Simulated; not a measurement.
# NaI: a trial structure relaxed, part 2 of 2

Where does NaI go from the start given, random cell without symmetry?

DFT PBE, scalar-relativistic, plane waves, PAW.

**3. The relaxation**

input.yaml reads:

```yaml
crystal:
  lattice:
    - [2.3112369879, 1.3343932971, 3.7431022437]
    - [-2.3112369879, 1.3343932971, 3.7431022437]
    - [0.0, -2.6687865943, 3.7431022437]
  atoms:
    - { symbol: Na, position: [0.0, 0.0, 0.0] }
    - { symbol: I, position: [0.5, 0.5, 0.5] }
basis:
  ecutwfc: 420
kpoints:
  mp_grid: { grid: [6, 6, 6] }
hamiltonian:
  xc: pbe
scf:
  occupations: { method: gaussian, width: 0.02 }
output:
  forces: true
  stress: true
  eigenvalues: true
  write_density: true
  write_potential: true
  elf: true
  volumetric_format: npy
relax:
  adjacent_minimum: "off"
  f_tol: 0.01
  max_steps: 80
  cell: { stress_tol: 0.05 }
```

Launch:

```console
$ dft run input.yaml --threads 1 --pin off --max-ram 2560MiB --backend cpu --events-out ev --progress --plain --runs-dir out
```

The log of the run:

```text
Warning: RAYON_NUM_THREADS=1 ignored (pool sized by the plan → 1); use --threads N
Engine: dft, x86_64-unknown-linux-gnu
Pseudopotentials: kind: paw
Pseudopotential: Na, paw, valence charge 9, recommended cutoff 420 eV (normal), Na.paw
Pseudopotential: I, paw, valence charge 17, recommended cutoff 420 eV (normal), I.paw
Functional definition: PBE
  parameter kappa = 0.804
  parameter beta = 0.06672455060314922
  exchange = pbe_x(kappa = kappa, mu = beta*pi^2/3)
  correlation = pbe_c(beta = beta)
Crystal: 2 atoms, lattice volume = 69.265 Å³
Basis set: ecut = 420 eV, 1363 PW (Γ), exchange–correlation on 64×64×64 points (8 copies of the dense FFT grid, shifted against one another)
Bands: 17, of which v1, the nominal top of the filled ones, is band 13 counted from 1 (12 counted from 0)
Symmetry: 12 space group operations
Space group: R-3m (ITA 166), of the structure as read, at distance tolerance 4.1e-5 Å
k-points: 32 of 216
Non-local potential: Na, projectors of the file, l = 0: 3, l = 1: 2, l = 2: 1
Non-local potential: I, projectors of the file, l = 0: 2, l = 1: 2, l = 2: 2, l = 3: 2
PAW form: soft (Blöchl's): semilocal exchange-correlation on the pseudo side does not see the compensation charge
PAW one-centre angular grid: Na, 110 points (default); XC on 64 Gauss nodes
PAW one-centre angular grid: I, 590 points (default); XC on 64 Gauss nodes
Initial density: superposition of atomic densities (neutral atoms: chi_scale 0, normalization atom), corrected by the library's trained network
Initial wavefunctions: pseudopotential atomic-orbital guess
Functional: x = pbe(κ = 0.804, μ = 0.2195149727645171), c = pbe(β = 0.06672455060314922)
SCF iter   1: F=—  HF=-9001.884723 eV  |F-HF|=—  |Δ(HF+E_count)|=         —  Δρ=5.22e-4  dr2=4.10e-4  ethr=1.77e-3  ⟨swp⟩=6.2  Hψ=2960  notcnv=0
preconditioner: auto → none  [insulator: Δε(μ)=3.562 eV  Ē_g=10.515 eV  σ=0.020 eV  W_gap=1.00  n_scr=14 (ndim 8)  ℏωp=12.6 eV  f_vac=0.077  D(μ)=0.00/eV (n_scr^D=0)  ε∞_Penn≈2.4]
SCF iter   2: F=—  HF=-9001.884966 eV  |F-HF|=—  |Δ(HF+E_count)|=   2.43e-4  Δρ=7.75e-4  dr2=9.99e-4  ethr=1.58e-6  ⟨swp⟩=3.0  Hψ=1454  notcnv=0
SCF iter   3: F=—  HF=-9001.884727 eV  |F-HF|=—  |Δ(HF+E_count)|=   2.39e-4  Δρ=4.68e-4  dr2=3.64e-4  ethr=1.58e-6  ⟨swp⟩=2.0  Hψ=659  notcnv=0
SCF iter   4: F=—  HF=-9001.884639 eV  |F-HF|=—  |Δ(HF+E_count)|=   8.87e-5  Δρ=1.66e-4  dr2=4.33e-5  ethr=1.40e-6  ⟨swp⟩=2.0  Hψ=669  notcnv=0
SCF iter   5: F=—  HF=-9001.884655 eV  |F-HF|=—  |Δ(HF+E_count)|=   1.62e-5  Δρ=2.32e-5  dr2=8.12e-7  ethr=1.67e-7  ⟨swp⟩=3.0  Hψ=832  notcnv=0
SCF iter   6: F=—  HF=-9001.884655 eV  |F-HF|=—  |Δ(HF+E_count)|=   2.82e-7  Δρ=1.08e-5  dr2=1.57e-7  ethr=3.12e-9  ⟨swp⟩=3.0  Hψ=963  notcnv=0
SCF iter   7: F=-9001.884654 eV  HF=-9001.884654 eV  |F-HF|=5.61e-8  |Δ(HF+E_count)|=   3.59e-8  Δρ=6.68e-6  dr2=7.32e-8  ethr=3.85e-10  ⟨swp⟩=8.8  Hψ=3237  notcnv=0
SCF 1 converged in 7 iterations: F = -9001.884654 eV  dr2 = 7.32e-8
relax step   1: F+E_penalty+E_count = -9001.88465441 eV  Δ(F+E_penalty+E_count) = +0.000e0 eV  max|allowed force component| = 5.049e-29 eV/Å  Δτ_max = 0.0000 Å  P = +0.071 GPa  Ω = 69.265 Å³  (7 SCF iters, dr2 threshold 1.00e-7 eV, accepted)
Crystal: 2 atoms, lattice volume = 69.415 Å³
Initial density: handed on by an earlier stage of this run
Initial wavefunctions: those handed on with the density
iter 1 solved again at ethr=4.00e-8 eV; its pass at ethr=3.10e-3 eV (dr2=1.04e-5 eV) is discarded
SCF iter   1: F=—  HF=-9001.884750 eV  |F-HF|=—  |Δ(HF+E_count)|=         —  Δρ=1.05e-4  dr2=9.83e-6  ethr=4.00e-8  ⟨swp⟩=3.0  Hψ=3759  notcnv=0
preconditioner: auto → none  [insulator: Δε(μ)=3.569 eV  Ē_g=10.514 eV  σ=0.020 eV  W_gap=1.00  n_scr=14 (ndim 8)  ℏωp=12.6 eV  f_vac=0.078  D(μ)=0.00/eV (n_scr^D=0)  ε∞_Penn≈2.4]
SCF iter   2: F=—  HF=-9001.884769 eV  |F-HF|=—  |Δ(HF+E_count)|=   1.93e-5  Δρ=4.37e-5  dr2=8.60e-7  ethr=3.78e-8  ⟨swp⟩=2.0  Hψ=768  notcnv=0
SCF iter   3: F=—  HF=-9001.884769 eV  |F-HF|=—  |Δ(HF+E_count)|=   5.03e-8  Δρ=1.68e-5  dr2=1.18e-7  ethr=3.31e-9  ⟨swp⟩=2.6  Hψ=948  notcnv=0
SCF iter   4: F=-9001.884769 eV  HF=-9001.884769 eV  |F-HF|=1.80e-10  |Δ(HF+E_count)|=   3.49e-8  Δρ=1.88e-6  dr2=3.61e-9  ethr=2.12e-10  ⟨swp⟩=9.8  Hψ=3473  notcnv=0
SCF 2 converged in 4 iterations: F = -9001.884769 eV  dr2 = 3.61e-9
relax step   2: F+E_penalty+E_count = -9001.88476943 eV  Δ(F+E_penalty+E_count) = -1.150e-4 eV  max|allowed force component| = 3.379e-29 eV/Å  Δτ_max = 0.0000 Å  P = +0.038 GPa  Ω = 69.415 Å³  energy of the carried Pulay correction = -9.703e-6 eV  (4 SCF iters, dr2 threshold 5.52e-8 eV, accepted)
Crystal: 2 atoms, lattice volume = 69.622 Å³
iter 1 solved again at ethr=8.90e-8 eV; its pass at ethr=3.10e-3 eV (dr2=2.31e-5 eV) is discarded
SCF iter   1: F=—  HF=-9001.884828 eV  |F-HF|=—  |Δ(HF+E_count)|=         —  Δρ=1.70e-4  dr2=1.91e-5  ethr=8.90e-8  ⟨swp⟩=3.0  Hψ=3849  notcnv=0
preconditioner: auto → none  [insulator: Δε(μ)=3.576 eV  Ē_g=10.504 eV  σ=0.020 eV  W_gap=1.00  n_scr=14 (ndim 8)  ℏωp=12.6 eV  f_vac=0.080  D(μ)=0.00/eV (n_scr^D=0)  ε∞_Penn≈2.4]
SCF iter   2: F=—  HF=-9001.884841 eV  |F-HF|=—  |Δ(HF+E_count)|=   1.33e-5  Δρ=7.59e-5  dr2=2.26e-6  ethr=7.33e-8  ⟨swp⟩=2.0  Hψ=768  notcnv=0
SCF iter   3: F=—  HF=-9001.884842 eV  |F-HF|=—  |Δ(HF+E_count)|=   3.99e-7  Δρ=2.57e-5  dr2=2.62e-7  ethr=8.69e-9  ⟨swp⟩=2.9  Hψ=966  notcnv=0
SCF iter   4: F=-9001.884842 eV  HF=-9001.884842 eV  |F-HF|=1.66e-9  |Δ(HF+E_count)|=   1.51e-7  Δρ=2.60e-6  dr2=7.06e-9  ethr=8.08e-11  ⟨swp⟩=7.8  Hψ=3680  notcnv=0
SCF 3 converged in 4 iterations: F = -9001.884842 eV  dr2 = 7.06e-9
relax step   3: F+E_penalty+E_count = -9001.88484198 eV  Δ(F+E_penalty+E_count) = -7.255e-5 eV  max|allowed force component| = 8.152e-30 eV/Å  Δτ_max = 0.0000 Å  P = -0.007 GPa  Ω = 69.622 Å³  energy of the carried Pulay correction = -2.311e-5 eV  (4 SCF iters, dr2 threshold 2.10e-8 eV, accepted)
Initial wavefunctions: pseudopotential atomic-orbital guess (no wavefunctions were taken with the density)
iter 1 solved again at ethr=3.70e-6 eV; its pass at ethr=3.10e-3 eV (dr2=9.63e-4 eV) is discarded
SCF iter   1: F=—  HF=-9001.883781 eV  |F-HF|=—  |Δ(HF+E_count)|=         —  Δρ=1.85e-4  dr2=5.14e-7  ethr=3.70e-6  ⟨swp⟩=2.1  Hψ=4262  notcnv=0
eigensolver tolerance schedule: the retry pair's looser diagonalisation over-reported the residual by 1871.52 of it (diagonalisation noise at an unbounded share of the residual, at the tolerance the schedule requests for it); recorded, not acted on — ethr = c·dr2/N_el stays at c = 1.0e-1
preconditioner: auto → none  [insulator: Δε(μ)=3.574 eV  Ē_g=10.502 eV  σ=0.020 eV  W_gap=1.00  n_scr=14 (ndim 8)  ℏωp=12.6 eV  f_vac=0.079  D(μ)=0.00/eV (n_scr^D=0)  ε∞_Penn≈2.4]
SCF iter   2: F=—  HF=-9001.884606 eV  |F-HF|=—  |Δ(HF+E_count)|=   8.25e-4  Δρ=9.22e-5  dr2=1.25e-7  ethr=1.98e-9  ⟨swp⟩=3.4  Hψ=1111  notcnv=0
SCF iter   3: F=—  HF=-9001.884866 eV  |F-HF|=—  |Δ(HF+E_count)|=   2.60e-4  Δρ=7.78e-6  dr2=7.53e-9  ethr=4.82e-10  ⟨swp⟩=2.0  Hψ=930  notcnv=0
SCF iter   4: F=—  HF=-9001.884867 eV  |F-HF|=—  |Δ(HF+E_count)|=   1.28e-6  Δρ=9.59e-7  dr2=1.23e-10  ethr=2.90e-11  ⟨swp⟩=2.0  Hψ=960  notcnv=0
SCF iter   5: F=-9001.884867 eV  HF=-9001.884867 eV  |F-HF|=6.91e-11  |Δ(HF+E_count)|=   1.62e-8  Δρ=1.85e-7  dr2=1.51e-11  ethr=1.00e-12  ⟨swp⟩=6.3  Hψ=2500  notcnv=0
SCF 4 converged in 5 iterations: F = -9001.884867 eV  dr2 = 1.51e-11
relax step   4: F+E_penalty+E_count = -9001.88486711 eV  Δ(F+E_penalty+E_count) = -2.514e-5 eV  max|allowed force component| = 1.670e-29 eV/Å  Δτ_max = 0.0000 Å  P = -0.007 GPa  Ω = 69.622 Å³  stress off target by 1.01e-2 GPa  SCF on the basis re-selected at this cell (its energy is not comparable with the rows above)  (5 SCF iters)
basis re-selected at this cell: Δ(F+E_penalty+E_count) = -2.514e-5 eV, ΔP = -0.000 GPa vs the last step (what re-selecting the basis moved, of the pressure what is left beyond the Pulay correction that the steps carried, after the strain that the cell walked since its last selection, with what the two solves' SCF thresholds leave and, on support functions, any second-order correction that the steps lacked; it is no measure of the basis error at this ecutwfc). This SCF's stress stands 1.01e-2 GPa from its target on what of the cell is left free (relax.cell.stress_tol is 5.00e-2 GPa) and its largest allowed force component is 1.67e-29 eV/Å (relax.f_tol is 1.00e-2 eV/Å): within both
SCF converged after 5 iterations
Free energy (F): -9001.884867 eV
Harris-Foulkes:  -9001.884867 eV  (|F-HF|=6.91e-11)
Internal energy: -9001.884867 eV  (E = F + TS)
E sigma→0 (E₀):  -9001.884867 eV
Fermi energy:    4.582505 eV
--- Per-component energies (eV) ---
  E_band       = -620.265841
  E_kinetic    = 309.583325
  E_local      = -3383.988542  (includes V_loc(G=0)·N_el)
  E_nonlocal   = 24.917070
  E_hartree    = 1533.085264
  E_xc         = -167.188867
  E_vxc        = -178.884557  (∫ρ·V_xc dr)
  E_paw        = -5080.336321  (= ΣΔE_a)
  E_vpaw       = -458.063742  (= ΣTr[D̂ρ^β])
  E_aug_tail   = -0.000045  (compensation charges beyond the density's cutoff)
  E_ewald      = -2237.956750
  E_smearing   = -0.000000  (= −TS)
  E_closure    = 0.000000  (closes the sum)
  Σ components = -9001.884867   (vs F -9001.884867, Δ=0.00e0)
--- Forces (eV/Å), atoms counted from 1 ---
  atom   1  Na    -0.00000000     0.00000000    -0.00000000
  atom   2  I      0.00000000     0.00000000    -0.00000000
  max |Σ_I F_I| component: 3.39e-29 eV/Å
--- Stress (GPa, compression-positive) ---
       -0.010132       0.000000      -0.000000
        0.000000      -0.010132      -0.000000
       -0.000000      -0.000000      -0.001544
  P = ⅓ Tr σ = -0.0073 GPa (-0.073 kbar)
--- Band table (eV; the first three rows and the last of 32) ---
  k-point 0: bands = ["-47.7626", "-40.2283", "-40.2283", "-40.2252", "-40.2252", "-40.2251", "-19.6754", "-19.6753", "-19.6753", "-8.1563", "2.7933", "2.7933", "2.7959", "6.3691", "10.7504", "10.7504", "10.7573"]
  k-point 1: bands = ["-47.7626", "-40.2283", "-40.2283", "-40.2252", "-40.2252", "-40.2251", "-19.6765", "-19.6755", "-19.6754", "-8.0882", "2.0932", "2.7229", "2.7249", "7.1650", "10.2487", "10.9272", "10.9326"]
  k-point 2: bands = ["-47.7625", "-40.2283", "-40.2283", "-40.2251", "-40.2251", "-40.2250", "-19.6788", "-19.6756", "-19.6755", "-7.9446", "1.1089", "2.5910", "2.5926", "7.8677", "10.4923", "10.4963", "10.6711"]
  k-point 31: bands = ["-47.7625", "-40.2283", "-40.2283", "-40.2251", "-40.2251", "-40.2250", "-19.6800", "-19.6756", "-19.6756", "-7.8679", "0.7097", "2.5278", "2.5278", "7.8839", "10.2335", "10.2335", "11.3341"]
--- Relaxed structure (3 steps of the walk, 3 accepted, 1 SCFs on fresh bases) ---
  F+E_penalty+E_count = -9001.88486711 eV   max|allowed force component| = 1.670e-29 eV/Å   (the final SCF, on the basis selected at the relaxed cell)
  cell:  # Å, volume = 69.6221 Å³
    - [2.309298743532426, 1.3332742512009295, 3.7687384065112712]
    - [-2.309298743532426, 1.3332742512009295, 3.7687384065112712]
    - [3.5177164039856874e-34, -2.666548502452202, 3.768738406493462]
  atoms:
    - { symbol: Na, position: [6.892598071528703e-37, 5.265079153169109e-37, -1.4383492727269977e-37] }
    - { symbol: I, position: [0.5, 0.5, 0.49999999999999994] }
```

Run time: 9.4 s. Hardware: 1 thread of Intel Xeon Platinum 8175M at 2.50GHz (Skylake/Cascade Lake), shared host; peak memory 0.42 GiB.

Step by step:

```csv
step,energy from step 1 (eV/cell),largest force component (eV/Å),pressure (GPa),volume (Å³)
1,0.0000,0.0000,0.07,69.26
2,-0.0001,0.0000,0.04,69.41
3,-0.0002,0.0000,-0.01,69.62
4,-0.0002,0.0000,-0.01,69.62
```

Step 1 is the start. Step 4 repeats the geometry before it on a plane-wave basis chosen anew for that cell, so its energy need not be comparable with the rows above.

Lengths and angles in the start's conventional setting:

|  | before | after | change |
| --- | --- | --- | --- |
| a (Å) | 4.622 | 4.619 | -0.1 % |
| b (Å) | 4.622 | 4.619 | -0.1 % |
| c (Å) | 11.229 | 11.306 | +0.7 % |
| volume (Å³/atom) | 34.63 | 34.81 | +0.5 % |
| shortest distance (Å) | 3.260 | 3.265 | +0.2 % |
| space group (0.01 Å) | R-3m | Fm-3m | changed |

The run keeps the 12 symmetry operations of the start, so it could not have lowered the symmetry.

Axes a, b and c in the maps are those of this run's conventional cell (a, b, c = 6.530, 6.530, 6.530 Å).

Density in a lattice plane of the grid's cell (edges 6.53 and 6.53 Å, at 0.000 of the third edge), which holds Na and I.

Ten even steps from '0' (0.03 e/Å³) to '9' (20.73 e/Å³):
```
530000000014641000000003
000000000001110000000000
000000000000000000000000
000000000000000000000000
000000000000000000000000
000000000000000000000000
000000000000000000000000
110000000000000000000001
641000000003530000000014
972000000016961000000027
641000000003530000000014
110000000000000000000001
000000000000000000000000
000000000000000000000000
000000000000000000000000
000000000000000000000000
000000000000000000000000
000000000001110000000000
530000000014641000000003
961000000027972000000016
```
Columns run along the first of these edges and rows up along the second, over one cell in 24 and 20 even steps from the bottom left corner. Atoms in the plane (fractional): Na at (0.00, 0.00), Na at (0.50, 0.50), I at (1.00, 0.50), I at (0.50, 1.00).

ELF in the same plane.

Values, 12 rows by 12 columns:
```
0.61 0.43 0.02 0.57 0.76 0.58 0.38 0.58 0.76 0.57 0.02 0.44
0.03 0.02 0.02 0.23 0.70 0.76 0.72 0.76 0.70 0.23 0.02 0.02
0.62 0.57 0.23 0.05 0.23 0.57 0.62 0.57 0.23 0.04 0.23 0.57
0.72 0.76 0.70 0.23 0.02 0.02 0.03 0.02 0.02 0.23 0.70 0.76
0.38 0.58 0.76 0.57 0.02 0.43 0.61 0.44 0.02 0.57 0.76 0.58
0.77 0.38 0.72 0.62 0.03 0.61 0.15 0.61 0.03 0.62 0.72 0.38
0.38 0.58 0.76 0.57 0.02 0.44 0.61 0.43 0.02 0.57 0.76 0.58
0.72 0.76 0.70 0.23 0.02 0.02 0.03 0.02 0.02 0.23 0.70 0.76
0.62 0.57 0.23 0.04 0.23 0.57 0.62 0.57 0.23 0.05 0.23 0.57
0.03 0.02 0.02 0.23 0.70 0.76 0.72 0.76 0.70 0.23 0.02 0.02
0.61 0.44 0.02 0.57 0.76 0.58 0.38 0.58 0.76 0.57 0.02 0.43
0.15 0.61 0.03 0.62 0.72 0.38 0.77 0.38 0.72 0.62 0.03 0.61
```
Columns run along the first of these edges and rows up along the second, over one cell in 12 and 12 even steps from the bottom left corner. Atoms in the plane (fractional): Na at (0.00, 0.00), Na at (0.50, 0.50), I at (1.00, 0.50), I at (0.50, 1.00).

Both are smooth fields of the valence electrons: close to the nuclei they are not physical.

Maxima of ELF outside the ion cores: 0.80 on the I–Na line, 1.3 Å from I.

**4. A further run, with the input changed**

input.yaml reads:

```yaml
crystal:
  lattice:
    - [2.3092987435, 1.3332742512, 3.7687384065]
    - [-2.3092987435, 1.3332742512, 3.7687384065]
    - [0.0, -2.6665485025, 3.7687384065]
  atoms:
    - { symbol: Na, position: [0.0, 0.0, 0.0] }
    - { symbol: I, position: [0.5, 0.5, 0.5] }
basis:
  ecutwfc: "40 Ry/bohr"
kpoints:
  mp_grid: { grid: [6, 6, 6] }
hamiltonian:
  xc: pbe
scf:
  occupations: { method: gaussian, width: 0.02 }
  max_iter: 80
output:
  forces: true
  eigenvalues: true
  stress: true
```

Launch:

```console
$ dft run input.yaml --threads 1 --pin off --max-ram 2560MiB --backend cpu --events-out ev --progress --plain --runs-dir out
```

The log of the run:

```text
Error: YAML parse error: error: line 10 column 12: unknown unit factor `Ry/bohr`
  --> <input>:10:12
   |
 8 |     - { symbol: I, position: [0.5, 0.5, 0.5] }
 9 | basis:
10 |   ecutwfc: "40 Ry/bohr"
   |            ^ unknown unit factor `Ry/bohr`
11 | kpoints:
12 |   mp_grid: { grid: [6, 6, 6] }
   |
```

Run time: 0.03 s. Hardware: 1 thread of Intel Xeon Platinum 8175M at 2.50GHz (Skylake/Cascade Lake), shared host; peak memory 0.029 GiB.

**5. What went wrong**

The program refused the input before any cycle. It says: «line 10 column 12: unknown unit factor `Ry/bohr`»

Look at the input: basis.ecutwfc is 40 Ry/bohr. The trouble is the unit typed with the number.

What to do: set basis.ecutwfc to 420.

**6. Results**

The summary covers parts 1 to 2. Changes of volume or cell count from the first structure of part 1.

Formation energies count from the elements, computed with the same settings in runs not shown here.

```
                          quantity                                                                      value
               cell (conventional)  a = 6.530 Å, b = 6.530 Å, c = 6.530 Å, α = 90.00°, β = 90.00°, γ = 90.00°
                       space group                                                            Fm-3m (No. 225)
                            volume                                                              34.81 Å³/atom
                   gap on the mesh                                                                    3.57 eV
formation energy from the elements                                                             -1.280 eV/atom
```

What this shows: The structure ended in another space group than at the start: P1 to Fm-3m. With -1.28 eV/atom it lies under the elements, which doesn't yet make it stable against other compounds of them. These runs have no spin-orbit coupling; with I it would split and shift bands.

These are semilocal Kohn-Sham gaps, which aren't the measured quantity. Such gaps usually fall short of the measured ones; spin-orbit coupling, left out here, narrows gaps with I, so the two errors partly cancel.
